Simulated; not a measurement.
# Ga2SbN: optical response, part 2 of 4

The task, for Ga2SbN: relax the cell, tighten the relaxation for response calculations and compute the optical spectrum.

DFT PBEsol, scalar-relativistic, plane waves, PAW. The cell was made up by rule, so the compound may not exist in this form.

## 4. Relaxing cell and atoms

Input file input.yaml:

```yaml
crystal:
  lattice:
    - [3.6342533879, 0.0, 0.0]
    - [-1.817126694, 3.1473557578, 0.0]
    - [0.0, 0.0, 6.5771999909]
  atoms:
    - { symbol: Ga, position: [0.3333333333, 0.6666666667, 0.0802628591] }
    - { symbol: Ga, position: [0.6666666667, 0.3333333333, 0.4396762341] }
    - { symbol: Sb, position: [0.6666666667, 0.3333333333, 0.8555319807] }
    - { symbol: "N", position: [0.3333333333, 0.6666666667, 0.3745289261] }
basis:
  ecutwfc: 420
kpoints:
  mp_grid: { grid: [12, 12, 6] }
hamiltonian:
  xc: pbesol
scf:
  occupations: { method: gaussian, width: 0.1 }
output:
  forces: true
  stress: true
  eigenvalues: true
relax:
  adjacent_minimum: "off"
  f_tol: 0.005
  max_steps: 80
  cell: { stress_tol: 0.05 }
```

Run with:

```bash
$ dft run input.yaml --threads 2 --pin off --max-ram 6144MiB --backend cpu --events-out ev --progress --plain --runs-dir out
```

Output:

```text
Warning: RAYON_NUM_THREADS=2 ignored (pool sized by the plan → 2); use --threads N
Engine: dft, x86_64-unknown-linux-gnu
Pseudopotentials: kind: paw
Pseudopotential: Ga, paw, valence charge 13, recommended cutoff 420 eV (normal), Ga.paw
Pseudopotential: Sb, paw, valence charge 15, recommended cutoff 420 eV (normal), Sb.paw
Pseudopotential: N, paw, valence charge 5, recommended cutoff 420 eV (normal), N.paw
Functional definition: PBEsol
  exchange = pbesol_x
  correlation = pbesol_c
Crystal: 4 atoms, lattice volume = 75.232 Å³
Basis set: ecut = 420 eV, 1485 PW (Γ), exchange–correlation on 50×50×90 points (8 copies of the dense FFT grid, shifted against one another)
Bands: 28, of which v1, the nominal top of the filled ones, is band 23 counted from 1 (22 counted from 0)
Symmetry: 6 space group operations
Space group: P3m1 (ITA 156), of the structure as read, at distance tolerance 4.2e-5 Å
k-points: 100 of 864 (time reversal used)
Non-local potential: Ga, projectors of the file, l = 0: 2, l = 1: 2, l = 2: 3, l = 3: 1
Non-local potential: Sb, projectors of the file, l = 0: 2, l = 1: 2, l = 2: 2, l = 3: 2
Non-local potential: N, projectors of the file, l = 0: 2, l = 1: 2, l = 2: 1
PAW form: soft (Blöchl's): semilocal exchange-correlation on the pseudo side does not see the compensation charge
PAW frozen core: Ga, regenerated for the run's functional, and the local potential with it (the file was generated under x = pbe(κ = 0.804, μ = 0.2195149727645171), c = pbe(β = 0.06672455060314922))
PAW frozen core: Sb, regenerated for the run's functional, and the local potential with it (the file was generated under x = pbe(κ = 0.804, μ = 0.2195149727645171), c = pbe(β = 0.06672455060314922))
PAW frozen core: N, regenerated for the run's functional, and the local potential with it (the file was generated under x = pbe(κ = 0.804, μ = 0.2195149727645171), c = pbe(β = 0.06672455060314922))
PAW one-centre angular grid: Ga, 590 points (default); XC on 64 Gauss nodes
PAW one-centre angular grid: Sb, 590 points (default); XC on 64 Gauss nodes
PAW one-centre angular grid: N, 110 points (default); XC on 64 Gauss nodes
Initial density: superposition of atomic densities (neutral atoms: chi_scale 0, normalization atom), corrected by the library's trained network
Initial wavefunctions: pseudopotential atomic-orbital guess
Functional: x = pbesol(κ = 0.804, μ = 0.12345679012345678), c = pbesol(β = 0.046)
SCF iter   1: F=—  HF=-14272.331078 eV  |F-HF|=—  |Δ(HF+E_count)|=         —  Δρ=9.91e-3  dr2=9.02e-2  ethr=1.77e-3  ⟨swp⟩=5.9  Hψ=13010  notcnv=0
preconditioner: auto → LDOS  [metal: Δε(μ)=0.044 eV  Ē_g=18.229 eV  σ=0.100 eV  W_gap=0.24  n_scr=22 (ndim 8)  ℏωp=29.0 eV  f_vac=0.015  D(μ)=1.48/eV (n_scr^D=2)  β→1.0]
SCF iter   2: F=—  HF=-14272.314594 eV  |F-HF|=—  |Δ(HF+E_count)|=   1.65e-2  Δρ=3.79e-3  dr2=9.76e-3  ethr=1.96e-4  ⟨swp⟩=2.0  Hψ=5831  notcnv=0  defer=69
SCF iter   3: F=—  HF=-14272.311534 eV  |F-HF|=—  |Δ(HF+E_count)|=   3.06e-3  Δρ=1.60e-3  dr2=1.37e-3  ethr=2.12e-5  ⟨swp⟩=2.0  Hψ=4617  notcnv=0  defer=69
SCF iter   4: F=—  HF=-14272.310442 eV  |F-HF|=—  |Δ(HF+E_count)|=   1.09e-3  Δρ=3.20e-4  dr2=1.32e-4  ethr=2.97e-6  ⟨swp⟩=2.0  Hψ=4528  notcnv=0  defer=69
SCF iter   5: F=—  HF=-14272.310416 eV  |F-HF|=—  |Δ(HF+E_count)|=   2.63e-5  Δρ=8.59e-5  dr2=6.52e-6  ethr=2.87e-7  ⟨swp⟩=2.3  Hψ=4003  notcnv=0  defer=69
SCF iter   6: F=—  HF=-14272.310417 eV  |F-HF|=—  |Δ(HF+E_count)|=   9.44e-7  Δρ=2.30e-5  dr2=4.35e-7  ethr=1.42e-8  ⟨swp⟩=2.0  Hψ=3959  notcnv=0  defer=69
SCF iter   7: F=-14272.310417 eV  HF=-14272.310417 eV  |F-HF|=7.41e-8  |Δ(HF+E_count)|=   4.11e-8  Δρ=8.11e-6  dr2=7.55e-8  ethr=2.17e-10  ⟨swp⟩=8.3  Hψ=14014  notcnv=0
SCF 1 converged in 7 iterations: F = -14272.310417 eV  dr2 = 7.55e-8
relax step   1: F+E_penalty+E_count = -14272.31041698 eV  Δ(F+E_penalty+E_count) = +0.000e0 eV  max|allowed force component| = 5.562e-2 eV/Å  Δτ_max = 0.0000 Å  P = +0.215 GPa  Ω = 75.232 Å³  (7 SCF iters, dr2 threshold 1.00e-7 eV, accepted)
Crystal: 4 atoms, lattice volume = 75.505 Å³
Basis set: ecut = 420 eV, 1487 PW (Γ), exchange–correlation on 50×50×90 points (8 copies of the dense FFT grid, shifted against one another)
Initial density: handed on by an earlier stage of this run
Initial wavefunctions: those handed on with the density
iter 1 solved again at ethr=1.15e-6 eV; its pass at ethr=3.10e-3 eV (dr2=5.27e-4 eV) is discarded
SCF iter   1: F=—  HF=-14272.311115 eV  |F-HF|=—  |Δ(HF+E_count)|=         —  Δρ=6.74e-4  dr2=5.00e-4  ethr=1.15e-6  ⟨swp⟩=2.0  Hψ=14003  notcnv=0
preconditioner: auto → LDOS  [metal: Δε(μ)=0.019 eV  Ē_g=18.239 eV  σ=0.100 eV  W_gap=0.11  n_scr=22 (ndim 8)  ℏωp=29.0 eV  f_vac=0.015  D(μ)=1.47/eV (n_scr^D=2)  β→1.0]
SCF iter   2: F=—  HF=-14272.311040 eV  |F-HF|=—  |Δ(HF+E_count)|=   7.47e-5  Δρ=2.08e-4  dr2=3.26e-5  ethr=1.09e-6  ⟨swp⟩=2.7  Hψ=4833  notcnv=0
SCF iter   3: F=—  HF=-14272.311035 eV  |F-HF|=—  |Δ(HF+E_count)|=   4.99e-6  Δρ=1.26e-4  dr2=1.31e-5  ethr=7.09e-8  ⟨swp⟩=2.0  Hψ=5099  notcnv=0
SCF iter   4: F=—  HF=-14272.311029 eV  |F-HF|=—  |Δ(HF+E_count)|=   5.85e-6  Δρ=4.25e-5  dr2=2.06e-6  ethr=2.86e-8  ⟨swp⟩=2.0  Hψ=5057  notcnv=0
SCF iter   5: F=-14272.311028 eV  HF=-14272.311028 eV  |F-HF|=1.02e-7  |Δ(HF+E_count)|=   6.65e-7  Δρ=1.12e-5  dr2=1.25e-7  ethr=8.70e-10  ⟨swp⟩=6.4  Hψ=13328  notcnv=0
SCF 2 converged in 5 iterations: F = -14272.311028 eV  dr2 = 1.25e-7
relax step   2: F+E_penalty+E_count = -14272.31102824 eV  Δ(F+E_penalty+E_count) = -6.113e-4 eV  max|allowed force component| = 3.629e-2 eV/Å  Δτ_max = 0.0056 Å  P = -0.092 GPa  Ω = 75.505 Å³  energy of the carried Pulay correction = -2.935e-4 eV  (5 SCF iters, dr2 threshold 4.00e-7 eV, accepted)
Crystal: 4 atoms, lattice volume = 75.383 Å³
iter 1 solved again at ethr=3.40e-7 eV; its pass at ethr=3.10e-3 eV (dr2=1.56e-4 eV) is discarded
SCF iter   1: F=—  HF=-14272.311571 eV  |F-HF|=—  |Δ(HF+E_count)|=         —  Δρ=4.85e-4  dr2=1.65e-4  ethr=3.40e-7  ⟨swp⟩=2.4  Hψ=13982  notcnv=0
preconditioner: auto → LDOS  [metal: Δε(μ)=0.006 eV  Ē_g=18.239 eV  σ=0.100 eV  W_gap=0.03  n_scr=22 (ndim 8)  ℏωp=29.0 eV  f_vac=0.012  D(μ)=1.52/eV (n_scr^D=4)  β→1.0]
SCF iter   2: F=—  HF=-14272.311549 eV  |F-HF|=—  |Δ(HF+E_count)|=   2.23e-5  Δρ=1.45e-4  dr2=1.49e-5  ethr=3.40e-7  ⟨swp⟩=2.0  Hψ=4591  notcnv=0
SCF iter   3: F=—  HF=-14272.311543 eV  |F-HF|=—  |Δ(HF+E_count)|=   6.41e-6  Δρ=8.70e-5  dr2=5.19e-6  ethr=3.25e-8  ⟨swp⟩=2.0  Hψ=5104  notcnv=0
SCF iter   4: F=—  HF=-14272.311540 eV  |F-HF|=—  |Δ(HF+E_count)|=   3.11e-6  Δρ=2.67e-5  dr2=9.99e-7  ethr=1.13e-8  ⟨swp⟩=2.1  Hψ=4626  notcnv=0
SCF iter   5: F=-14272.311539 eV  HF=-14272.311539 eV  |F-HF|=4.20e-8  |Δ(HF+E_count)|=   2.46e-7  Δρ=8.15e-6  dr2=4.52e-8  ethr=1.79e-10  ⟨swp⟩=3.3  Hψ=11552  notcnv=0
SCF 3 converged in 5 iterations: F = -14272.311539 eV  dr2 = 4.52e-8
relax step   3: F+E_penalty+E_count = -14272.31153931 eV  Δ(F+E_penalty+E_count) = -5.111e-4 eV  max|allowed force component| = 1.033e-2 eV/Å  Δτ_max = 0.0058 Å  P = -0.084 GPa  Ω = 75.383 Å³  energy of the carried Pulay correction = -1.626e-4 eV  (5 SCF iters, dr2 threshold 8.23e-8 eV, accepted)
Crystal: 4 atoms, lattice volume = 75.233 Å³
iter 1 solved again at ethr=6.94e-8 eV; its pass at ethr=3.10e-3 eV (dr2=3.19e-5 eV) is discarded
SCF iter   1: F=—  HF=-14272.311790 eV  |F-HF|=—  |Δ(HF+E_count)|=         —  Δρ=2.51e-4  dr2=3.44e-5  ethr=6.94e-8  ⟨swp⟩=3.1  Hψ=14564  notcnv=0
preconditioner: auto → LDOS  [metal: Δε(μ)=0.013 eV  Ē_g=18.247 eV  σ=0.100 eV  W_gap=0.07  n_scr=22 (ndim 8)  ℏωp=29.0 eV  f_vac=0.012  D(μ)=1.55/eV (n_scr^D=4)  β→1.0]
SCF iter   2: F=—  HF=-14272.311781 eV  |F-HF|=—  |Δ(HF+E_count)|=   9.72e-6  Δρ=6.07e-5  dr2=2.13e-6  ethr=6.94e-8  ⟨swp⟩=2.0  Hψ=4597  notcnv=0
SCF iter   3: F=—  HF=-14272.311780 eV  |F-HF|=—  |Δ(HF+E_count)|=   9.69e-8  Δρ=4.22e-5  dr2=8.78e-7  ethr=4.64e-9  ⟨swp⟩=2.0  Hψ=5051  notcnv=0
SCF iter   4: F=—  HF=-14272.311780 eV  |F-HF|=—  |Δ(HF+E_count)|=   7.16e-7  Δρ=1.29e-5  dr2=1.31e-7  ethr=1.91e-9  ⟨swp⟩=2.0  Hψ=4465  notcnv=0
SCF iter   5: F=-14272.311780 eV  HF=-14272.311780 eV  |F-HF|=1.42e-8  |Δ(HF+E_count)|=   4.24e-8  Δρ=4.33e-6  dr2=1.09e-8  ethr=9.10e-11  ⟨swp⟩=5.0  Hψ=10365  notcnv=0
SCF 4 converged in 5 iterations: F = -14272.311780 eV  dr2 = 1.09e-8
relax step   4: F+E_penalty+E_count = -14272.31177964 eV  Δ(F+E_penalty+E_count) = -2.403e-4 eV  max|allowed force component| = 6.756e-3 eV/Å  Δτ_max = 0.0017 Å  P = +0.026 GPa  Ω = 75.233 Å³  energy of the carried Pulay correction = -1.610e-6 eV  (5 SCF iters, dr2 threshold 4.19e-8 eV, accepted)
Crystal: 4 atoms, lattice volume = 75.250 Å³
iter 1 solved again at ethr=5.53e-9 eV; its pass at ethr=3.10e-3 eV (dr2=2.54e-6 eV) is discarded
SCF iter   1: F=—  HF=-14272.311769 eV  |F-HF|=—  |Δ(HF+E_count)|=         —  Δρ=5.54e-5  dr2=2.67e-6  ethr=5.53e-9  ⟨swp⟩=2.9  Hψ=14037  notcnv=0
preconditioner: auto → LDOS  [metal: Δε(μ)=0.012 eV  Ē_g=18.245 eV  σ=0.100 eV  W_gap=0.07  n_scr=22 (ndim 8)  ℏωp=29.0 eV  f_vac=0.012  D(μ)=1.55/eV (n_scr^D=4)  β→1.0]
SCF iter   2: F=—  HF=-14272.311766 eV  |F-HF|=—  |Δ(HF+E_count)|=   2.93e-6  Δρ=1.92e-5  dr2=2.60e-7  ethr=5.53e-9  ⟨swp⟩=2.5  Hψ=4789  notcnv=0
SCF iter   3: F=—  HF=-14272.311766 eV  |F-HF|=—  |Δ(HF+E_count)|=   5.60e-8  Δρ=8.40e-6  dr2=4.86e-8  ethr=5.64e-10  ⟨swp⟩=2.0  Hψ=5100  notcnv=0
SCF iter   4: F=—  HF=-14272.311766 eV  |F-HF|=—  |Δ(HF+E_count)|=   2.59e-8  Δρ=1.95e-6  dr2=4.69e-9  ethr=1.06e-10  ⟨swp⟩=2.0  Hψ=5076  notcnv=0
SCF iter   5: F=-14272.311766 eV  HF=-14272.311766 eV  |F-HF|=1.84e-10  |Δ(HF+E_count)|=   1.23e-9  Δρ=6.26e-7  dr2=3.73e-10  ethr=6.20e-12  ⟨swp⟩=5.0  Hψ=9921  notcnv=0
SCF 5 converged in 5 iterations: F = -14272.311766 eV  dr2 = 3.73e-10
relax step   5: F+E_penalty+E_count = -14272.31176564 eV  Δ(F+E_penalty+E_count) = +1.400e-5 eV  max|allowed force component| = 2.879e-3 eV/Å  Δτ_max = 0.0006 Å  P = -0.007 GPa  Ω = 75.250 Å³  energy of the carried Pulay correction = -1.910e-5 eV  (5 SCF iters, dr2 threshold 2.85e-9 eV, accepted)
Initial wavefunctions: pseudopotential atomic-orbital guess (no wavefunctions were taken with the density)
iter 1 solved again at ethr=2.46e-7 eV; its pass at ethr=3.10e-3 eV (dr2=1.13e-4 eV) is discarded
SCF iter   1: F=—  HF=-14272.311737 eV  |F-HF|=—  |Δ(HF+E_count)|=         —  Δρ=1.90e-4  dr2=6.21e-7  ethr=2.46e-7  ⟨swp⟩=2.4  Hψ=19020  notcnv=0
preconditioner: auto → LDOS  [metal: Δε(μ)=0.012 eV  Ē_g=18.246 eV  σ=0.100 eV  W_gap=0.07  n_scr=22 (ndim 8)  ℏωp=29.0 eV  f_vac=0.012  D(μ)=1.55/eV (n_scr^D=4)  β→1.0]
SCF iter   2: F=—  HF=-14272.311817 eV  |F-HF|=—  |Δ(HF+E_count)|=   8.01e-5  Δρ=4.07e-6  dr2=1.83e-8  ethr=1.35e-9  ⟨swp⟩=2.6  Hψ=4961  notcnv=0
SCF iter   3: F=—  HF=-14272.311817 eV  |F-HF|=—  |Δ(HF+E_count)|=   3.92e-9  Δρ=1.87e-6  dr2=1.90e-9  ethr=3.99e-11  ⟨swp⟩=2.0  Hψ=5099  notcnv=0
SCF iter   4: F=—  HF=-14272.311817 eV  |F-HF|=—  |Δ(HF+E_count)|=  6.88e-10  Δρ=1.07e-6  dr2=7.74e-10  ethr=4.13e-12  ⟨swp⟩=2.0  Hψ=5107  notcnv=0
SCF iter   5: F=—  HF=-14272.311817 eV  |F-HF|=—  |Δ(HF+E_count)|=  4.60e-10  Δρ=4.35e-7  dr2=1.65e-10  ethr=1.68e-12  ⟨swp⟩=2.0  Hψ=4183  notcnv=0
SCF iter   6: F=-14272.311817 eV  HF=-14272.311817 eV  |F-HF|=2.73e-11  |Δ(HF+E_count)|=  7.46e-11  Δρ=1.32e-7  dr2=1.04e-11  ethr=1.00e-12  ⟨swp⟩=5.0  Hψ=11146  notcnv=0
SCF 6 converged in 6 iterations: F = -14272.311817 eV  dr2 = 1.04e-11
relax step   6: F+E_penalty+E_count = -14272.31181696 eV  Δ(F+E_penalty+E_count) = -5.133e-5 eV  max|allowed force component| = 2.646e-3 eV/Å  Δτ_max = 0.0000 Å  P = -0.006 GPa  Ω = 75.250 Å³  stress off target by 9.20e-3 GPa  SCF on the basis re-selected at this cell (its energy is not comparable with the rows above)  (6 SCF iters)
basis re-selected at this cell: Δ(F+E_penalty+E_count) = -5.133e-5 eV, ΔP = +0.001 GPa vs the last step (what re-selecting the basis moved, of the pressure what is left beyond the Pulay correction that the steps carried, after the strain that the cell walked since its last selection, with what the two solves' SCF thresholds leave and, on support functions, any second-order correction that the steps lacked; it is no measure of the basis error at this ecutwfc). This SCF's stress stands 9.20e-3 GPa from its target on what of the cell is left free (relax.cell.stress_tol is 5.00e-2 GPa) and its largest allowed force component is 2.65e-3 eV/Å (relax.f_tol is 5.00e-3 eV/Å): within both
SCF converged after 6 iterations
Free energy (F): -14272.311817 eV
Harris-Foulkes:  -14272.311817 eV  (|F-HF|=2.73e-11)
Internal energy: -14272.304044 eV  (E = F + TS)
E sigma→0 (E₀):  -14272.307931 eV
Entropy (-TS):   -0.007773 eV (-1.943 meV/atom)
Fermi energy:    9.899164 eV
--- Per-component energies (eV) ---
  E_band       = -249.772644
  E_kinetic    = 566.315073
  E_local      = -5712.824057  (includes V_loc(G=0)·N_el)
  E_nonlocal   = 1264.647145
  E_hartree    = 2629.714489
  E_xc         = -333.085826
  E_vxc        = -287.644021  (∫ρ·V_xc dr)
  E_paw        = -8523.093950  (= ΣΔE_a)
  E_vpaw       = -1339.695801  (= ΣTr[D̂ρ^β])
  E_aug_tail   = -0.000164  (compensation charges beyond the density's cutoff)
  E_ewald      = -4166.062666
  E_core_change = 2.085911  (= ΣΔE_core)
  E_smearing   = -0.007773  (= −TS)
  E_closure    = 0.000000  (closes the sum)
  Σ components = -14272.311817   (vs F -14272.311817, Δ=0.00e0)
--- Forces (eV/Å), atoms counted from 1 ---
  atom   1  Ga    -0.00000000     0.00000000     0.00242385
  atom   2  Ga     0.00000000    -0.00000000    -0.00114267
  atom   3  Sb     0.00000000    -0.00000000     0.00136356
  atom   4  N     -0.00000000     0.00000000    -0.00264586
  max |Σ_I F_I| component: 1.12e-6 eV/Å
--- Stress (GPa, compression-positive) ---
       -0.009196       0.000000       0.000000
       -0.000000      -0.009196      -0.000000
        0.000000      -0.000000       0.000919
  P = ⅓ Tr σ = -0.0058 GPa (-0.058 kbar)
--- Band table (eV; the first three rows and the last of 100) ---
  k-point 0: bands = ["-19.1700", "-19.1700", "-19.1644", "-19.1400", "-19.1400", "-6.7950", "-5.8204", "-5.8204", "-5.7855", "-5.7521", "-5.7521", "-5.5494", "-5.5494", "-5.4542", "-5.4542", "-4.9681", "-2.2044", "1.8267", "6.6647", "6.6647", "7.2882", "7.4612", "11.5904", "11.5904", "12.7512", "14.6258", "14.6258", "15.2218"]
  k-point 1: bands = ["-19.1699", "-19.1699", "-19.1644", "-19.1400", "-19.1400", "-6.7923", "-5.8202", "-5.8202", "-5.7795", "-5.7523", "-5.7523", "-5.5491", "-5.5491", "-5.4544", "-5.4544", "-4.9608", "-2.3019", "2.1198", "6.2968", "6.6693", "6.6693", "8.2463", "11.5680", "11.5680", "12.5673", "14.6942", "14.6942", "14.8829"]
  k-point 2: bands = ["-19.1699", "-19.1699", "-19.1644", "-19.1400", "-19.1400", "-6.7871", "-5.8200", "-5.8200", "-5.7673", "-5.7528", "-5.7528", "-5.5486", "-5.5486", "-5.4547", "-5.4547", "-4.9450", "-2.4810", "2.8851", "5.1165", "6.6779", "6.6779", "8.8295", "11.5237", "11.5237", "12.2152", "14.8883", "14.8883", "14.8949"]
  k-point 99: bands = ["-19.1716", "-19.1674", "-19.1425", "-19.1321", "-19.1319", "-6.6625", "-5.8405", "-5.8132", "-5.7729", "-5.7069", "-5.6053", "-5.5782", "-5.5216", "-5.4940", "-5.4862", "-3.9956", "0.7821", "2.1374", "2.9352", "4.1988", "5.6925", "6.1147", "7.8246", "10.7279", "11.1355", "11.8635", "13.3350", "14.5057"]
--- Relaxed structure (5 steps of the walk, 5 accepted, 1 SCFs on fresh bases) ---
  F+E_penalty+E_count = -14272.31181696 eV   max|allowed force component| = 2.646e-3 eV/Å   (the final SCF, on the basis selected at the relaxed cell)
  cell:  # Å, volume = 75.2497 Å³
    - [3.6196284057283075, 2.8751305509126166e-11, 2.2106860148159783e-33]
    - [-1.8098142028890531, 3.134690151606106, -6.985095795917891e-34]
    - [4.000855879975454e-33, 8.50181874494784e-34, 6.632023282011052]
  atoms:
    - { symbol: Ga, position: [0.33333333333333326, 0.6666666666666665, 0.08193526247224009] }
    - { symbol: Ga, position: [0.6666666666666665, 0.33333333333333326, 0.43961599103042726] }
    - { symbol: Sb, position: [0.6666666666666665, 0.33333333333333326, 0.8544134793379381] }
    - { symbol: N, position: [0.33333333333333326, 0.6666666666666665, 0.37403526715939445] }
```

Run time: 83 s. Hardware: 2 threads of Intel Xeon Platinum 8259CL at 2.50GHz (Skylake/Cascade Lake), shared host; peak memory 0.54 GiB.

Relaxation path:

| step | E - E(step 1) (eV/cell) | largest force component (eV/Å) | pressure (GPa) | volume (Å³) |
| --- | --- | --- | --- | --- |
| 1 | 0.0000 | 0.0556 | 0.21 | 75.23 |
| 2 | -0.0006 | 0.0363 | -0.09 | 75.51 |
| 3 | -0.0011 | 0.0103 | -0.08 | 75.38 |
| 4 | -0.0014 | 0.0068 | 0.03 | 75.23 |
| 5 | -0.0013 | 0.0029 | -0.01 | 75.25 |
| 6 | -0.0014 | 0.0026 | -0.01 | 75.25 |

Step 1 is the start. Step 6 repeats the geometry before it on a plane-wave basis chosen anew for that cell, so its energy need not be comparable with the rows above.

|  | before | after | change |
| --- | --- | --- | --- |
| a (Å) | 3.634 | 3.620 | -0.4 % |
| b (Å) | 3.634 | 3.620 | -0.4 % |
| c (Å) | 6.577 | 6.632 | +0.8 % |
| volume (Å³/atom) | 18.81 | 18.81 | 0.0 % |
| shortest distance (Å) | 1.935 | 1.937 | +0.1 % |
| space group (0.01 Å) | P3m1 | P3m1 | same |

Forces and stress were held to the start's 6 operations: a distortion of lower symmetry was not tested.

The cell was built by a swap of N by Sb on half of its sites in GaN; it need not be the stable form of this composition.

(Part 2 of 4 ends here.)
